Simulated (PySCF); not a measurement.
# Si3H8O: NMR shifts at several levels of theory

How much do the NMR shifts of Si3H8O (`[SiH3]O[SiH2][SiH3]`) depend on the level of theory, and what does each level cost?

Computed with PySCF 2.14.0, with density-fitted response routines of our own, on a single molecule in the gas phase. Atoms count from 0, in the outputs and in this text.

## (1) Starting geometry

12 atoms, charge 0, multiplicity 1; geometry from: GFN2-xTB. The atoms were then displaced at random by about 0.01 Å, so the start is not that level's minimum.

Bonds of the start (Å): Si0–O1 1.63, O1–Si2 1.64, Si2–Si3 2.26, Si0–H4 1.48, Si0–H5 1.42, Si0–H6 1.48, Si2–H7 1.47, Si2–H8 1.49, Si3–H9 1.50, Si3–H10 1.45, Si3–H11 1.48.

## (2) Relaxing the molecule at PBE0-D3(BJ)/def2-SVP

What the job is given:

```
{"job": {"xc": "PBE0", "basis": "def2-SVP", "d3": "d3bj", "grid": 1, "shake": 0.01, "kind": "geom"}, "charge": 0, "multiplicity": 1}
Si     2.406840     0.374040     0.118610
O      0.856100    -0.136000     0.104850
Si    -0.520340    -1.021680     0.106250
Si    -2.198480     0.458190    -0.236340
H      2.663450     0.825470    -1.263490
H      3.259760    -0.689940     0.524050
H      2.414740     1.501570     1.071600
H     -0.299040    -2.036850    -0.929090
H     -0.499060    -1.711990     1.427240
H     -3.518900    -0.258530    -0.217030
H     -2.181870     1.160620    -1.509860
H     -2.343510     1.506820     0.794210
```

Started as:

```sh
$ OMP_NUM_THREADS=1 python probes_run.py task.json out
```

This one command runs all jobs of the session in turn.

The program printed:

```text
step   0  E = -947.77011377  max force = 0.030194
step   1  E = -947.78222655  max force = 0.009439
step   2  E = -947.78265666  max force = 0.003421
step   3  E = -947.78271112  max force = 0.000729
step   4  E = -947.78271894  max force = 0.000470
step   5  E = -947.78272942  max force = 0.000956
step   6  E = -947.78274074  max force = 0.001195
step   7  E = -947.78276250  max force = 0.001256
step   8  E = -947.78280947  max force = 0.001080
step   9  E = -947.78286207  max force = 0.001196
step  10  E = -947.78290659  max force = 0.001027
step  11  E = -947.78296077  max force = 0.000688
step  12  E = -947.78296343  max force = 0.000276
optimisation converged
```

Wall time 52 s (1 thread of Arm Neoverse V1, shared host); peak memory 0.44 GiB.

Step by step:

```csv
step,energy from step 0 (eV),largest force component (eV/Å)
0,0.0000,1.5526
1,-0.3296,0.4854
2,-0.3413,0.1759
3,-0.3428,0.0375
4,-0.3430,0.0242
5,-0.3433,0.0492
6,-0.3436,0.0614
7,-0.3442,0.0646
8,-0.3455,0.0555
9,-0.3469,0.0615
10,-0.3481,0.0528
11,-0.3496,0.0354
12,-0.3497,0.0142
```

Distances of close pairs at the start and the end, largest changes first:

```csv
bond,before (Å),after (Å),change (Å)
Si2–Si3,2.264,2.342,+0.078
Si0–H5,1.423,1.496,+0.073
Si3–H10,1.454,1.495,+0.041
Si2–H7,1.467,1.498,+0.031
O1–Si2,1.637,1.663,+0.026
Si0–O1,1.633,1.657,+0.024
Si3–H11,1.477,1.495,+0.018
Si0–H4,1.476,1.493,+0.016
```

The end geometry stands in the next job.

```csv
at the end point,value
point group (found at 0.08 Å tolerance),C1
"rotational constants (GHz, main isotopes)","9.632, 1.223, 1.129"
dipole moment (D),0.46
```

## (3) NMR shieldings: PBE0/pcSseg-2

What the job is given:

```
{"job": {"kind": "nmr", "xc": "PBE0", "basis": "pcSseg-2", "pop": false}, "charge": 0, "multiplicity": 1}
Si     2.470643     0.404932     0.105056
O      0.827537     0.191854     0.103269
Si    -0.451027    -0.871048     0.105487
Si    -2.407332     0.375309    -0.214068
H      2.950578     0.651380    -1.286829
H      3.155637    -0.807267     0.651053
H      2.801451     1.583733     0.955116
H     -0.288620    -1.885104    -0.985138
H     -0.502893    -1.609510     1.406958
H     -3.594871    -0.535838    -0.229055
H     -2.346688     1.108638    -1.515831
H     -2.574866     1.364671     0.894613
```

Method: GIAO PBE0/pcSseg-2 NMR shielding, non-relativistic, gas phase.

The program printed:

```text
coarse grid: 10920 points
cycle   1  E = -948.0921187840  dE = -9.333e-02  |g| = 7.615e-01  |ddm| = 2.478e+00
cycle   2  E = -947.8420780334  dE =  2.500e-01  |g| = 1.357e+00  |ddm| = 1.125e+00
cycle   3  E = -948.1898014126  dE = -3.477e-01  |g| = 8.204e-02  |ddm| = 8.572e-01
cycle   4  E = -948.1911280638  dE = -1.327e-03  |g| = 2.222e-02  |ddm| = 7.854e-02
cycle   5  E = -948.1912240550  dE = -9.599e-05  |g| = 3.003e-03  |ddm| = 2.234e-02
cycle   6  E = -948.1912263398  dE = -2.285e-06  |g| = 8.479e-04  |ddm| = 3.685e-03
final grid: 89968 points
cycle   7  E = -948.2000859758  dE = -3.085e-05  |g| = 4.898e-03  |ddm| = 1.857e-02
cycle   8  E = -948.2000795907  dE =  6.385e-06  |g| = 7.607e-03  |ddm| = 5.548e-03
cycle   9  E = -948.2000894898  dE = -9.899e-06  |g| = 5.396e-04  |ddm| = 3.691e-03
cycle  10  E = -948.2000895379  dE = -4.808e-08  |g| = 8.986e-05  |ddm| = 3.491e-04
cycle  11  E = -948.2000895395  dE = -1.567e-09  |g| = 2.309e-05  |ddm| = 9.391e-05
cycle  12  E = -948.2000895396  dE = -1.082e-10  |g| = 2.381e-06  |ddm| = 2.060e-05
converged SCF energy = -948.2000895396

GIAO shielding tensors (ppm)
atom      isotropic    diamagn.    paramagn.     s11        s22        s33       span
  0 Si     379.618     876.859    -497.241    334.497    342.373    461.983    127.486
  1 O      330.809     398.200     -67.392    275.896    345.752    370.779     94.883
  2 Si     366.320     877.820    -511.499    289.232    347.899    461.830    172.598
  3 Si     451.736     879.741    -428.005    447.796    450.851    456.560      8.764
  4 H       26.182      28.396      -2.213     23.099     24.502     30.945      7.846
  5 H       26.189      28.099      -1.909     23.242     24.546     30.780      7.539
  6 H       26.211      28.401      -2.190     23.130     24.514     30.990      7.860
  7 H       25.700      29.093      -3.394     22.321     24.919     29.859      7.539
  8 H       25.703      29.009      -3.307     22.339     24.872     29.897      7.559
  9 H       27.895      28.212      -0.318     25.325     25.342     33.016      7.691
 10 H       27.649      29.086      -1.437     24.907     25.836     32.204      7.297
 11 H       27.636      29.012      -1.377     24.907     25.797     32.204      7.297
```

It took 48 s on 1 thread of Arm Neoverse V1, shared host; peak memory 1.1 GiB.

The references, computed at this level on geometries of the same kind, shield at (ppm): ¹H TMS 31.25, ²⁹Si TMS 341.3, ¹⁷O H2O 328.2. Their shielding less the atom's gives the shift. The references are single molecules in the gas phase, so shifts against H2O, NH3, PH3, H3PO4 or CFCl3 are not on the usual liquid scales and can be off by tens of ppm. Atoms listed in one row are averaged.

```csv
atoms,environment,σ (ppm),δ (ppm)
"H7, H8","hydrogen on a silicon bonded to O, Si",25.70,5.54
"H4, H5, H6",hydrogen on a silicon bonded to O,26.19,5.05
"H9, H10, H11",hydrogen on a silicon bonded to Si,27.73,3.52
Si2,"silicon bonded to O, Si, 2 H",366.3,-25.0
Si0,"silicon bonded to O, 3 H",379.6,-38.3
Si3,"silicon bonded to Si, 3 H",451.7,-110.5
O1,oxygen bonded to 2 Si,330.8,-2.7
```

## (4) NMR shieldings: mPW1PW91/pcSseg-2

Settings changed since step 3:

```diff
@@ -1,2 +1,2 @@
-{"job": {"kind": "nmr", "xc": "PBE0", "basis": "pcSseg-2", "pop": false}, "charge": 0, "multiplicity": 1}
+{"job": {"kind": "nmr", "xc": "mPW1PW91", "basis": "pcSseg-2", "pop": false}, "charge": 0, "multiplicity": 1}
 Si     2.470643     0.404932     0.105056
```

Method: GIAO mPW1PW91/pcSseg-2 NMR shielding, non-relativistic, gas phase.

The program printed:

```text
coarse grid: 10920 points
cycle   1  E = -948.5608612391  dE = -9.404e-02  |g| = 7.762e-01  |ddm| = 2.474e+00
cycle   2  E = -948.3013081262  dE =  2.596e-01  |g| = 1.382e+00  |ddm| = 1.142e+00
cycle   3  E = -948.6623174121  dE = -3.610e-01  |g| = 8.165e-02  |ddm| = 8.718e-01
cycle   4  E = -948.6636622239  dE = -1.345e-03  |g| = 2.312e-02  |ddm| = 8.082e-02
cycle   5  E = -948.6637687459  dE = -1.065e-04  |g| = 2.938e-03  |ddm| = 2.303e-02
cycle   6  E = -948.6637708375  dE = -2.092e-06  |g| = 9.030e-04  |ddm| = 3.610e-03
final grid: 89968 points
cycle   7  E = -948.6711325902  dE = -2.559e-05  |g| = 2.726e-03  |ddm| = 2.055e-02
cycle   8  E = -948.6711307903  dE =  1.800e-06  |g| = 4.143e-03  |ddm| = 3.500e-03
cycle   9  E = -948.6711338036  dE = -3.013e-06  |g| = 3.474e-04  |ddm| = 2.107e-03
cycle  10  E = -948.6711338244  dE = -2.086e-08  |g| = 1.249e-04  |ddm| = 3.264e-04
cycle  11  E = -948.6711338285  dE = -4.026e-09  |g| = 1.118e-05  |ddm| = 1.176e-04
cycle  12  E = -948.6711338285  dE = -2.410e-11  |g| = 1.686e-06  |ddm| = 9.866e-06
converged SCF energy = -948.6711338285

GIAO shielding tensors (ppm)
atom      isotropic    diamagn.    paramagn.     s11        s22        s33       span
  0 Si     379.035     876.968    -497.933    334.669    342.546    459.890    125.221
  1 O      330.161     398.398     -68.237    276.354    344.531    369.599     93.245
  2 Si     365.384     877.959    -512.574    289.187    347.760    459.206    170.019
  3 Si     449.116     879.857    -430.741    445.362    448.029    453.957      8.594
  4 H       26.269      28.473      -2.203     23.194     24.595     31.019      7.824
  5 H       26.276      28.173      -1.897     23.329     24.643     30.856      7.526
  6 H       26.299      28.475      -2.176     23.225     24.607     31.065      7.840
  7 H       25.794      29.180      -3.387     22.425     25.008     29.947      7.522
  8 H       25.796      29.094      -3.297     22.443     24.961     29.985      7.542
  9 H       27.959      28.276      -0.317     25.407     25.424     33.044      7.637
 10 H       27.713      29.177      -1.465     24.984     25.916     32.237      7.253
 11 H       27.699      29.102      -1.403     24.984     25.876     32.237      7.253
```

It took 44 s on 1 thread of Arm Neoverse V1, shared host; peak memory 1.1 GiB.

In short: δ Si2 -25.4, Si0 -39.0, Si3 -109.1, O1 -3.1, H7 5.50, H4 5.01 ppm (means over like atoms).

## (5) Shielding tensors: WP04/pcSseg-2

Settings changed since step 4:

```diff
@@ -1,2 +1,2 @@
-{"job": {"kind": "nmr", "xc": "mPW1PW91", "basis": "pcSseg-2", "pop": false}, "charge": 0, "multiplicity": 1}
+{"job": {"kind": "nmr", "xc": "WP04", "basis": "pcSseg-2", "pop": false}, "charge": 0, "multiplicity": 1}
 Si     2.470643     0.404932     0.105056
```

Method: GIAO WP04/pcSseg-2 NMR shielding, non-relativistic, gas phase.

The program printed:

```text
coarse grid: 10920 points
cycle   1  E = -959.9420906603  dE = -6.993e-02  |g| = 1.110e+00  |ddm| = 2.480e+00
cycle   2  E = -959.1015417804  dE =  8.405e-01  |g| = 2.252e+00  |ddm| = 1.961e+00
cycle   3  E = -960.1375612722  dE = -1.036e+00  |g| = 1.714e-01  |ddm| = 1.712e+00
cycle   4  E = -960.1441786641  dE = -6.617e-03  |g| = 4.165e-02  |ddm| = 1.697e-01
cycle   5  E = -960.1446304603  dE = -4.518e-04  |g| = 1.097e-02  |ddm| = 5.334e-02
cycle   6  E = -960.1446552648  dE = -2.480e-05  |g| = 1.981e-03  |ddm| = 1.163e-02
cycle   7  E = -960.1446560195  dE = -7.547e-07  |g| = 5.962e-04  |ddm| = 2.086e-03
final grid: 89968 points
cycle   8  E = -960.1540306338  dE = -3.196e-05  |g| = 3.172e-03  |ddm| = 2.367e-02
cycle   9  E = -960.1540299321  dE =  7.017e-07  |g| = 3.428e-03  |ddm| = 3.748e-03
cycle  10  E = -960.1540316002  dE = -1.668e-06  |g| = 1.156e-03  |ddm| = 1.984e-03
cycle  11  E = -960.1540318266  dE = -2.264e-07  |g| = 1.616e-04  |ddm| = 6.295e-04
cycle  12  E = -960.1540318325  dE = -5.841e-09  |g| = 4.407e-05  |ddm| = 1.875e-04
cycle  13  E = -960.1540318330  dE = -5.509e-10  |g| = 5.516e-06  |ddm| = 4.420e-05
converged SCF energy = -960.1540318330

GIAO shielding tensors (ppm)
atom      isotropic    diamagn.    paramagn.     s11        s22        s33       span
  0 Si     377.045     878.955    -501.909    341.079    349.257    440.801     99.722
  1 O      318.963     401.329     -82.365    283.496    326.132    347.261     63.765
  2 Si     359.109     880.368    -521.259    292.282    350.735    434.311    142.030
  3 Si     421.439     881.707    -460.268    417.529    418.841    427.947     10.418
  4 H       27.297      29.353      -2.057     24.318     25.676     31.895      7.576
  5 H       27.293      29.040      -1.747     24.400     25.737     31.742      7.342
  6 H       27.334      29.316      -1.982     24.355     25.690     31.957      7.602
  7 H       26.873      30.291      -3.418     23.656     26.014     30.949      7.293
  8 H       26.878      30.174      -3.296     23.671     25.973     30.990      7.319
  9 H       28.692      28.860      -0.168     26.346     26.369     33.362      7.016
 10 H       28.488      30.159      -1.671     25.965     26.856     32.641      6.676
 11 H       28.476      30.060      -1.584     25.965     26.820     32.643      6.678
```

It took 47 s on 1 thread of Arm Neoverse V1, shared host; peak memory 1.1 GiB.

In short: δ Si2 -31.1, Si0 -49.0, Si3 -93.4, O1 -4.9, H7 4.74, H4 4.30 ppm (means over like atoms).

## (6) Shielding tensors: B97-2/pcSseg-2

Settings changed since step 5:

```diff
@@ -1,2 +1,2 @@
-{"job": {"kind": "nmr", "xc": "WP04", "basis": "pcSseg-2", "pop": false}, "charge": 0, "multiplicity": 1}
+{"job": {"kind": "nmr", "xc": "B97-2", "basis": "pcSseg-2", "pop": false}, "charge": 0, "multiplicity": 1}
 Si     2.470643     0.404932     0.105056
```

Level: GIAO B97-2/pcSseg-2 NMR shielding, non-relativistic, gas phase.

The program printed:

```text
coarse grid: 10920 points
cycle   1  E = -948.5546741883  dE = -9.285e-02  |g| = 7.851e-01  |ddm| = 2.488e+00
cycle   2  E = -948.2563657947  dE =  2.983e-01  |g| = 1.446e+00  |ddm| = 1.226e+00
cycle   3  E = -948.6602781330  dE = -4.039e-01  |g| = 8.059e-02  |ddm| = 9.576e-01
cycle   4  E = -948.6617030092  dE = -1.425e-03  |g| = 2.587e-02  |ddm| = 9.012e-02
cycle   5  E = -948.6618594412  dE = -1.564e-04  |g| = 3.343e-03  |ddm| = 2.742e-02
cycle   6  E = -948.6618620256  dE = -2.584e-06  |g| = 1.110e-03  |ddm| = 4.048e-03
final grid: 89968 points
cycle   7  E = -948.6694783600  dE = -4.845e-05  |g| = 5.349e-03  |ddm| = 2.504e-02
cycle   8  E = -948.6694779357  dE =  4.244e-07  |g| = 3.830e-03  |ddm| = 3.753e-03
cycle   9  E = -948.6694794125  dE = -1.477e-06  |g| = 2.173e-03  |ddm| = 2.871e-03
cycle  10  E = -948.6694802380  dE = -8.255e-07  |g| = 1.441e-04  |ddm| = 1.044e-03
cycle  11  E = -948.6694802425  dE = -4.513e-09  |g| = 4.331e-05  |ddm| = 1.538e-04
cycle  12  E = -948.6694802429  dE = -4.145e-10  |g| = 2.955e-06  |ddm| = 3.893e-05
converged SCF energy = -948.6694802429

GIAO shielding tensors (ppm)
atom      isotropic    diamagn.    paramagn.     s11        s22        s33       span
  0 Si     388.128     877.077    -488.949    345.347    353.114    465.923    120.577
  1 O      329.918     398.699     -68.781    278.432    343.497    367.824     89.392
  2 Si     374.417     878.125    -503.708    300.555    357.808    464.887    164.332
  3 Si     454.224     879.958    -425.734    450.873    452.965    458.833      7.960
  4 H       26.402      28.607      -2.204     23.332     24.736     31.138      7.806
  5 H       26.407      28.303      -1.896     23.465     24.781     30.974      7.509
  6 H       26.434      28.604      -2.170     23.365     24.751     31.187      7.821
  7 H       25.929      29.345      -3.415     22.574     25.139     30.076      7.502
  8 H       25.933      29.254      -3.321     22.592     25.094     30.114      7.522
  9 H       28.065      28.379      -0.314     25.546     25.561     33.088      7.542
 10 H       27.828      29.334      -1.506     25.137     26.053     32.295      7.158
 11 H       27.815      29.256      -1.441     25.136     26.013     32.294      7.158
```

Wall time 42 s (1 thread of Arm Neoverse V1, shared host); peak memory 1.1 GiB.

This run: δ Si2 -26.8, Si0 -40.5, Si3 -106.6, O1 -3.7, H7 5.43, H4 4.94 ppm (means over like atoms).

## (7) NMR shieldings: BHandHLYP/pcSseg-2

Settings changed since step 6:

```diff
@@ -1,2 +1,2 @@
-{"job": {"kind": "nmr", "xc": "B97-2", "basis": "pcSseg-2", "pop": false}, "charge": 0, "multiplicity": 1}
+{"job": {"kind": "nmr", "xc": "BHandHLYP", "basis": "pcSseg-2", "pop": false}, "charge": 0, "multiplicity": 1}
 Si     2.470643     0.404932     0.105056
```

Level: GIAO BHandHLYP/pcSseg-2 NMR shielding, non-relativistic, gas phase.

The program printed:

```text
coarse grid: 10920 points
cycle   1  E = -948.5249669516  dE = -1.617e-01  |g| = 7.160e-01  |ddm| = 2.429e+00
cycle   2  E = -948.4622810235  dE =  6.269e-02  |g| = 9.342e-01  |ddm| = 7.708e-01
cycle   3  E = -948.6186187580  dE = -1.563e-01  |g| = 5.644e-02  |ddm| = 4.838e-01
cycle   4  E = -948.6193143974  dE = -6.956e-04  |g| = 1.604e-02  |ddm| = 6.304e-02
cycle   5  E = -948.6193590454  dE = -4.465e-05  |g| = 1.180e-03  |ddm| = 1.256e-02
cycle   6  E = -948.6193595587  dE = -5.133e-07  |g| = 4.828e-04  |ddm| = 1.946e-03
final grid: 89968 points
cycle   7  E = -948.6244421572  dE = -7.249e-06  |g| = 1.044e-03  |ddm| = 9.141e-03
cycle   8  E = -948.6244422620  dE = -1.048e-07  |g| = 4.881e-04  |ddm| = 1.235e-03
cycle   9  E = -948.6244422882  dE = -2.623e-08  |g| = 1.264e-04  |ddm| = 3.395e-04
cycle  10  E = -948.6244422903  dE = -2.058e-09  |g| = 6.690e-05  |ddm| = 9.093e-05
cycle  11  E = -948.6244422910  dE = -7.399e-10  |g| = 3.584e-06  |ddm| = 3.332e-05
converged SCF energy = -948.6244422910

GIAO shielding tensors (ppm)
atom      isotropic    diamagn.    paramagn.     s11        s22        s33       span
  0 Si     390.726     875.392    -484.667    350.822    358.731    462.624    111.802
  1 O      331.942     399.694     -67.753    286.111    341.960    367.755     81.644
  2 Si     375.505     876.399    -500.894    304.961    362.135    459.419    154.458
  3 Si     449.711     878.216    -428.506    446.092    447.869    455.171      9.080
  4 H       26.675      28.535      -1.860     23.609     25.010     31.408      7.799
  5 H       26.679      28.257      -1.578     23.716     25.097     31.224      7.508
  6 H       26.696      28.543      -1.847     23.624     25.001     31.464      7.840
  7 H       26.271      29.280      -3.009     22.955     25.427     30.431      7.477
  8 H       26.272      29.199      -2.927     22.967     25.376     30.473      7.506
  9 H       28.215      28.377      -0.161     25.676     25.701     33.269      7.593
 10 H       27.974      29.263      -1.290     25.245     26.196     32.480      7.235
 11 H       27.960      29.189      -1.229     25.243     26.156     32.481      7.238
```

Wall time 42 s (1 thread of Arm Neoverse V1, shared host); peak memory 1.1 GiB.

This run: δ Si2 -29.8, Si0 -45.0, Si3 -104.0, O1 -5.3, H7 5.18, H4 4.77 ppm (means over like atoms).

## (8) Nuclear shieldings: CAM-B3LYP/pcSseg-2

Settings changed since step 7:

```diff
@@ -1,2 +1,2 @@
-{"job": {"kind": "nmr", "xc": "BHandHLYP", "basis": "pcSseg-2", "pop": false}, "charge": 0, "multiplicity": 1}
+{"job": {"kind": "nmr", "xc": "CAM-B3LYP", "basis": "pcSseg-2", "pop": false}, "charge": 0, "multiplicity": 1}
 Si     2.470643     0.404932     0.105056
```

With the program's defaults for keys left out, this is: GIAO CAM-B3LYP/pcSseg-2 NMR shielding, non-relativistic, gas phase.

The program printed:

```text
coarse grid: 10920 points
cycle   1  E = -948.5399398009  dE = -1.466e-01  |g| = 7.928e-01  |ddm| = 2.435e+00
cycle   2  E = -948.4143979030  dE =  1.255e-01  |g| = 1.158e+00  |ddm| = 8.889e-01
cycle   3  E = -948.6494853363  dE = -2.351e-01  |g| = 6.274e-02  |ddm| = 5.851e-01
cycle   4  E = -948.6503091970  dE = -8.239e-04  |g| = 2.038e-02  |ddm| = 6.933e-02
cycle   5  E = -948.6503725911  dE = -6.339e-05  |g| = 1.672e-03  |ddm| = 1.506e-02
cycle   6  E = -948.6503738007  dE = -1.210e-06  |g| = 5.464e-04  |ddm| = 3.268e-03
final grid: 89968 points
cycle   7  E = -948.6576225967  dE = -1.167e-05  |g| = 1.448e-03  |ddm| = 1.110e-02
cycle   8  E = -948.6576227336  dE = -1.369e-07  |g| = 8.013e-04  |ddm| = 1.576e-03
cycle   9  E = -948.6576227953  dE = -6.167e-08  |g| = 2.799e-04  |ddm| = 4.933e-04
cycle  10  E = -948.6576228072  dE = -1.189e-08  |g| = 8.187e-05  |ddm| = 1.497e-04
cycle  11  E = -948.6576228082  dE = -1.048e-09  |g| = 4.247e-06  |ddm| = 4.642e-05
cycle  12  E = -948.6576228082  dE = -6.594e-12  |g| = 1.609e-06  |ddm| = 8.114e-06
converged SCF energy = -948.6576228082

GIAO shielding tensors (ppm)
atom      isotropic    diamagn.    paramagn.     s11        s22        s33       span
  0 Si     372.475     876.159    -503.684    327.484    335.814    454.127    126.643
  1 O      329.408     398.886     -69.478    278.207    342.330    367.686     89.479
  2 Si     357.097     877.050    -519.954    280.474    340.322    450.495    170.022
  3 Si     439.465     878.982    -439.517    434.718    437.598    446.080     11.362
  4 H       26.370      28.357      -1.987     23.331     24.698     31.081      7.750
  5 H       26.371      28.094      -1.723     23.456     24.755     30.903      7.447
  6 H       26.393      28.377      -1.984     23.352     24.702     31.125      7.773
  7 H       25.961      29.055      -3.094     22.657     25.157     30.071      7.414
  8 H       25.964      28.979      -3.014     22.674     25.108     30.110      7.436
  9 H       28.044      28.234      -0.190     25.522     25.541     33.070      7.548
 10 H       27.806      29.037      -1.231     25.104     26.040     32.274      7.171
 11 H       27.792      28.968      -1.176     25.102     26.000     32.274      7.172
```

Wall time 59 s (1 thread of Arm Neoverse V1, shared host); peak memory 1.3 GiB.

Key values: δ Si2 -28.1, Si0 -43.5, Si3 -110.5, O1 0.4, H7 5.37, H4 4.96 ppm (means over like atoms).

(Continued in part 2 of 2.)
